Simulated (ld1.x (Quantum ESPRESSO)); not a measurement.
# Pseudopotential generation for astatine: TM, PBEsol, part 2 of 2

Aim: build the potential from the settings below, then test how well it stands in for the atom: other configurations, scattering, ghost states and the plane-wave cutoff that it needs.

ld1.x (Quantum ESPRESSO) 7.5; PBEsol, fully relativistic. Step numbers count through all parts.

### Step 3. Transferability test

Contents of At.test.in:

```
 &input
   title='At', zed=85., rel=2, dft='PBESOL', iswitch=2,
   config='[Xe] 4f14 5d10 6s2 6p5', rel_dist='average'
 /
 &test
   file_pseudo='At.UPF', nconf=8,
   configts(1)='5s2 5p6 5d10 6s2 6p5',
   configts(2)='5s2 5p6 5d10 6s2 6p4',
   configts(3)='5s2 5p6 5d10 6s2 6p3',
   configts(4)='5s2 5p6 5d10 6s2 6p2',
   configts(5)='5s2 5p6 5d10 6s1 6p5',
   configts(6)='5s2 5p6 5d10 6s2 6p5.3',
   configts(7)='5s2 5p6 5d10 6s1 6p6',
   configts(8)='5s2 5p6 5d10 6s2 6p1'
 /
```

On the command line:

```console
$ ld1.x < At.test.in > At.test.out
```

At.test.out, the pseudopotential blocks, each with the warnings that came before it:

```text
     Warning: n=3, l=2 expected 0 nodes, found 1
     ---------------------- Testing the pseudopotential ----------------------

     At
     dirac relativistic calculation

     atomic number is 85.00   valence charge is 25.00
     dft =PBESOL   lsd =0 sic =0 latt =0  beta=0.20 tr2=1.0E-14
     mesh =1285 r(mesh) = 100.21809 xmin = -7.00 dx = 0.01250

     n l  j  nl             e AE (Ry)       e PS (Ry)    De AE-PS (Ry)
     1 0 0.5 5S   1( 2.00)      -13.64975      -13.64978        0.00002
     2 1 0.5 5P   1( 2.00)      -10.18152      -10.18154        0.00002
     2 1 1.5 5P   1( 4.00)       -7.98320       -7.98332        0.00012
     3 2 1.5 5D   1( 4.00)       -3.06353       -3.06353        0.00000
     3 2 2.5 5D   1( 6.00)       -2.77539       -2.77540        0.00001
     2 0 0.5 6S   1( 2.00)       -1.41818       -1.65596        0.23779  !
     3 1 0.5 6P   1( 1.67)       -0.65394       -0.74516        0.09123  !
     3 1 1.5 6P   1( 3.33)       -0.43435       -0.45594        0.02159  !

     eps = 9.6E-15  iter = 18

     Etot =  -45843.334644 Ry,  -22921.667322 Ha, -623730.342899 eV
     Etotps =  -589.196855 Ry,    -294.598428 Ha,   -8016.431603 eV

     Ekin =     159.416427 Ry,      79.708213 Ha,    2168.970984 eV
     Encl =   -1091.591253 Ry,    -545.795626 Ha,  -14851.855604 eV
     Ehrt =     432.058177 Ry,     216.029088 Ha,    5878.450964 eV
     Ecxc =    -101.226875 Ry,     -50.613438 Ha,   -1377.261801 eV
     (Ecc =     -51.161987 Ry,     -25.580993 Ha,    -696.094288 eV)
     Epseu=      12.146669 Ry,       6.073335 Ha,     165.263853 eV

     ---------------------- End of pseudopotential test ----------------------

     ---------------------- Testing the pseudopotential ----------------------

     At
     [...]
     n l  j  nl             e AE (Ry)       e PS (Ry)    De AE-PS (Ry)
     1 0 0.5 5S   1( 2.00)      -14.31456      -14.35135        0.03679  !
     2 1 0.5 5P   1( 2.00)      -10.84610      -10.88244        0.03634  !
     2 1 1.5 5P   1( 4.00)       -8.64725       -8.68296        0.03571  !
     3 2 1.5 5D   1( 4.00)       -3.72496       -3.75921        0.03425  !
     3 2 2.5 5D   1( 6.00)       -3.43610       -3.47010        0.03400  !
     2 0 0.5 6S   1( 2.00)       -2.04361       -2.32151        0.27789  !
     3 1 0.5 6P   1( 1.33)       -1.24830       -1.37935        0.13105  !
     3 1 1.5 6P   1( 2.67)       -0.99933       -1.05451        0.05518  !

     eps = 8.4E-15  iter = 21

     Etot =  -45842.545630 Ry,  -22921.272815 Ha, -623719.607817 eV
     Etotps =  -588.345539 Ry,    -294.172769 Ha,   -8004.848851 eV
     dEtot_ae =       0.789014 Ry
     dEtot_ps =       0.851317 Ry,   Delta E=      -0.062303 Ry

     [...]
     ---------------------- End of pseudopotential test ----------------------

     ---------------------- Testing the pseudopotential ----------------------

     At
     [...]
     n l  j  nl             e AE (Ry)       e PS (Ry)    De AE-PS (Ry)
     1 0 0.5 5S   1( 2.00)      -15.06509      -15.13904        0.07395  !
     2 1 0.5 5P   1( 2.00)      -11.59611      -11.66895        0.07284  !
     2 1 1.5 5P   1( 4.00)       -9.39615       -9.46728        0.07113  !
     3 2 1.5 5D   1( 4.00)       -4.46910       -4.53715        0.06805  !
     3 2 2.5 5D   1( 6.00)       -4.17901       -4.24652        0.06751  !
     2 0 0.5 6S   1( 2.00)       -2.73494       -3.05737        0.32244  !
     3 1 0.5 6P   1( 1.00)       -1.90454       -2.07959        0.17505  !
     3 1 1.5 6P   1( 2.00)       -1.62445       -1.71724        0.09279  !

     eps = 8.9E-15  iter = 21

     Etot =  -45841.149898 Ry,  -22920.574949 Ha, -623700.617922 eV
     Etotps =  -586.849821 Ry,    -293.424910 Ha,   -7984.498574 eV
     dEtot_ae =       2.184746 Ry
     dEtot_ps =       2.347034 Ry,   Delta E=      -0.162289 Ry

     [...]
     ---------------------- End of pseudopotential test ----------------------

     ---------------------- Testing the pseudopotential ----------------------

     At
     [...]
     n l  j  nl             e AE (Ry)       e PS (Ry)    De AE-PS (Ry)
     1 0 0.5 5S   1( 2.00)      -15.88510      -15.99686        0.11176  !
     2 1 0.5 5P   1( 2.00)      -12.41527      -12.52497        0.10971  !
     2 1 1.5 5P   1( 4.00)      -10.21349      -10.32002        0.10653  !
     3 2 1.5 5D   1( 4.00)       -5.27931       -5.38088        0.10157  !
     3 2 2.5 5D   1( 6.00)       -4.98744       -5.08818        0.10074  !
     2 0 0.5 6S   1( 2.00)       -3.47603       -3.84809        0.37206  !
     3 1 0.5 6P   1( 0.67)       -2.60797       -2.83202        0.22406  !
     3 1 1.5 6P   1( 1.33)       -2.29517       -2.43056        0.13538  !

     eps = 7.7E-15  iter = 21

     Etot =  -45839.094658 Ry,  -22919.547329 Ha, -623672.654959 eV
     Etotps =  -584.652485 Ry,    -292.326243 Ha,   -7954.602300 eV
     dEtot_ae =       4.239985 Ry
     dEtot_ps =       4.544370 Ry,   Delta E=      -0.304385 Ry

     [...]
     ---------------------- End of pseudopotential test ----------------------

     ---------------------- Testing the pseudopotential ----------------------

     At
     [...]
     n l  j  nl             e AE (Ry)       e PS (Ry)    De AE-PS (Ry)
     1 0 0.5 5S   1( 2.00)      -14.43900      -14.51286        0.07386  !
     2 1 0.5 5P   1( 2.00)      -10.96981      -11.03925        0.06944  !
     2 1 1.5 5P   1( 4.00)       -8.76934       -8.83314        0.06380  !
     3 2 1.5 5D   1( 4.00)       -3.83992       -3.89630        0.05638  !
     3 2 2.5 5D   1( 6.00)       -3.54948       -3.60457        0.05509  !
     2 0 0.5 6S   1( 1.00)       -2.11558       -2.41379        0.29821  !
     3 1 0.5 6P   1( 1.67)       -1.30695       -1.44851        0.14156  !
     3 1 1.5 6P   1( 3.33)       -1.04830       -1.10568        0.05738  !

     eps = 2.6E-15  iter = 23

     Etot =  -45841.574386 Ry,  -22920.787193 Ha, -623706.393369 eV
     Etotps =  -587.169204 Ry,    -293.584602 Ha,   -7988.843998 eV
     dEtot_ae =       1.760258 Ry
     dEtot_ps =       2.027652 Ry,   Delta E=      -0.267394 Ry

     [...]
     ---------------------- End of pseudopotential test ----------------------

     ---------------------- Testing the pseudopotential ----------------------

     At
     [...]
     n l  j  nl             e AE (Ry)       e PS (Ry)    De AE-PS (Ry)
     1 0 0.5 5S   1( 2.00)      -13.47127      -13.46050       -0.01077  !
     2 1 0.5 5P   1( 2.00)      -10.00307       -9.99239       -0.01069  !
     2 1 1.5 5P   1( 4.00)       -7.80481       -7.79439       -0.01042  !
     3 2 1.5 5D   1( 4.00)       -2.88556       -2.87537       -0.01019  !
     3 2 2.5 5D   1( 6.00)       -2.59755       -2.58744       -0.01011  !
     2 0 0.5 6S   1( 2.00)       -1.24758       -1.47434        0.22676  !
     3 1 0.5 6P   1( 1.77)       -0.49142       -0.57165        0.08023  !
     3 1 1.5 6P   1( 3.53)       -0.28022       -0.29261        0.01239  !

     eps = 4.4E-15  iter = 18

     Etot =  -45843.463155 Ry,  -22921.731577 Ha, -623732.091376 eV
     Etotps =  -589.337327 Ry,    -294.668663 Ha,   -8018.342815 eV
     dEtot_ae =      -0.128511 Ry
     dEtot_ps =      -0.140471 Ry,   Delta E=       0.011961 Ry

     [...]
     ---------------------- End of pseudopotential test ----------------------

     ---------------------- Testing the pseudopotential ----------------------

     At
     [...]
     n l  j  nl             e AE (Ry)       e PS (Ry)    De AE-PS (Ry)
     1 0 0.5 5S   1( 2.00)      -13.77031      -13.80562        0.03531  !
     2 1 0.5 5P   1( 2.00)      -10.30140      -10.33287        0.03147  !
     2 1 1.5 5P   1( 4.00)       -8.10154       -8.12829        0.02675  !
     3 2 1.5 5D   1( 4.00)       -3.17496       -3.19579        0.02083  !
     3 2 2.5 5D   1( 6.00)       -2.88528       -2.90510        0.01982  !
     2 0 0.5 6S   1( 1.00)       -1.48639       -1.74340        0.25701  !
     3 1 0.5 6P   1( 2.00)       -0.70701       -0.80802        0.10100  !
     3 1 1.5 6P   1( 4.00)       -0.47630       -0.49963        0.02333  !

     eps = 3.1E-15  iter = 20

     Etot =  -45842.412631 Ry,  -22921.206316 Ha, -623717.798276 eV
     Etotps =  -588.074458 Ry,    -294.037229 Ha,   -8001.160604 eV
     dEtot_ae =       0.922013 Ry
     dEtot_ps =       1.122398 Ry,   Delta E=      -0.200385 Ry

     [...]
     ---------------------- End of pseudopotential test ----------------------

     ---------------------- Testing the pseudopotential ----------------------

     At
     [...]
     n l  j  nl             e AE (Ry)       e PS (Ry)    De AE-PS (Ry)
     1 0 0.5 5S   1( 2.00)      -16.76489      -16.91574        0.15085  !
     2 1 0.5 5P   1( 2.00)      -13.29382      -13.44136        0.14754  !
     2 1 1.5 5P   1( 4.00)      -11.08942      -11.23188        0.14246  !
     3 2 1.5 5D   1( 4.00)       -6.14547       -6.28095        0.13548  !
     3 2 2.5 5D   1( 6.00)       -5.85126       -5.98563        0.13437  !
     2 0 0.5 6S   1( 2.00)       -4.25655       -4.68500        0.42845  !
     3 1 0.5 6P   1( 0.33)       -3.34880       -3.62875        0.27995  !
     3 1 1.5 6P   1( 0.67)       -3.00167       -3.18657        0.18490  !

     eps = 1.8E-15  iter = 21

     Etot =  -45836.338924 Ry,  -22918.169462 Ha, -623635.161279 eV
     Etotps =  -581.706656 Ry,    -290.853328 Ha,   -7914.522252 eV
     dEtot_ae =       6.995720 Ry
     dEtot_ps =       7.490199 Ry,   Delta E=      -0.494479 Ry

     [...]
     ---------------------- End of pseudopotential test ----------------------
```

Excitation and ionisation energies from 5s2 5p6 5d10 6s2 6p5, with the error of the potential.

```csv
valence configuration,charge,ΔE all-electron (eV),error AE − PS (meV)
5s2 5p6 5d10 6s2 6p4,+1,10.735,-848
5s2 5p6 5d10 6s2 6p3,+2,29.725,-2208
5s2 5p6 5d10 6s2 6p2,+3,57.688,-4141
5s2 5p6 5d10 6s1 6p5,+1,23.950,-3638
5s2 5p6 5d10 6s2 6p5.3,-0.3,-1.748,+163
5s2 5p6 5d10 6s1 6p6,0,12.545,-2726
5s2 5p6 5d10 6s2 6p1,+4,95.182,-6728
```

### Step 4. Logarithmic derivatives

Taken from the files of the generation run. The phase is arctan(r·u′/u) with u = r·R, unwrapped, with energies in Ry. A pole is an energy at which the radial function vanishes at the test radius. The pseudo phase is shifted by a multiple of π to meet the all-electron one at the reference energy. Levels narrower than the energy grid can be missing from the poles. The last column is the largest difference on the grid between −1 and +1 Ry.

```tsv
channel	radius (bohr)	reference (Ry)	poles AE	poles PS	window around the reference with phases within 0.05 rad (Ry)	largest difference near zero (rad)
s	1.85	-13.65	-13.60, 3.65	-13.60, 2.01	below -3.7	0.245
p1/2	1.85	-10.18	-10.08	-10.08, 4.34	below -2.1	0.371
p3/2	1.85	-7.98	-7.77	-7.77	below -0.5	0.179
d3/2	1.85	-3.06	-2.40	-2.40	the whole range	0.001
d5/2	1.85	-2.78	-2.01	-2.02	below 4.0	0.002
```

Phases (rad) along the scan:

| E (Ry) | p1/2 AE | p1/2 PS | s AE | s PS |
| --- | --- | --- | --- | --- |
| -16.00 | 1.421 | 1.421 | 1.415 | 1.414 |
| -15.04 | 1.415 | 1.415 | 1.404 | 1.404 |
| -14.08 | 1.407 | 1.407 | 1.368 | 1.368 |
| -13.12 | 1.397 | 1.397 | -1.713 | -1.713 |
| -12.16 | 1.383 | 1.383 | -1.739 | -1.739 |
| -11.20 | 1.355 | 1.355 | -1.753 | -1.754 |
| -10.24 | -0.942 | -0.943 | -1.767 | -1.768 |
| -9.28 | -1.733 | -1.733 | -1.783 | -1.784 |
| -8.32 | -1.764 | -1.765 | -1.803 | -1.804 |
| -7.36 | -1.788 | -1.789 | -1.827 | -1.830 |
| -6.40 | -1.813 | -1.815 | -1.861 | -1.865 |
| -5.44 | -1.845 | -1.847 | -1.909 | -1.918 |
| -4.48 | -1.887 | -1.893 | -1.985 | -2.006 |
| -3.52 | -1.950 | -1.962 | -2.126 | -2.187 |
| -2.56 | -2.056 | -2.084 | -2.454 | -2.694 |
| -1.60 | -2.267 | -2.354 | -3.308 | -3.809 |
| -0.64 | -2.793 | -3.094 | -4.118 | -4.363 |
| 0.32 | -3.732 | -4.027 | -4.425 | -4.561 |
| 1.28 | -4.254 | -4.400 | -4.562 | -4.661 |
| 2.24 | -4.466 | -4.557 | -4.640 | -4.726 |
| 3.20 | -4.573 | -4.644 | -4.692 | -4.779 |
| 4.16 | -4.639 | -4.703 | -4.733 | -4.829 |

### Step 5. Plane-wave convergence, by spherical Bessel functions

This step uses the generator's waves and projectors in a separate script. Basis: spherical Bessel functions vanishing at 20 bohr, q² up to the cutoff; potential fixed at the reference.

Even at 400 Ry an occupied level stays 47 mRy from its reference, so no cutoffs are read; the levels have long settled, so the basis size isn't the cause: the level found isn't the valence state, or the test fails for this file. The ghost test is not conclusive.

### Step 6. Summary of results

This closing draws on all 2 parts.

| quantity | value |
| --- | --- |
| cutoffs | not determined |
| bound ghosts | not determined |
| largest miss of a reference level | 3235 meV (6s) |
| largest test error (AE − PS) | -6728 meV, for 5s2 5p6 5d10 6s2 6p1 |
| largest phase difference near zero energy, channels read | 0.371 rad |

Already in the reference configuration the 6s level is off by 3235 meV; it has no partial wave or projector of its own. The worst unpolarised test, 5s2 5p6 5d10 6s2 6p1, is off by 6728 meV on 95.2 eV; by total energies transferability rates as poor. That test lies far up in energy; among those under 40 eV, nearer to bonding, the largest error is 3638 meV. Even at 400 Ry an occupied level stays 47 mRy from its reference, so no cutoffs are read; the levels have long settled, so the basis size isn't the cause: the level found isn't the valence state, or the test fails for this file. Ghosts could not be judged. Of the channels read, p1/2 scatters worst near zero energy, by up to 0.37 rad. All of this concerns the isolated atom, not yet a solid.

Timing: the run behind this took 2 s (wall time) on one thread (processor not recorded).
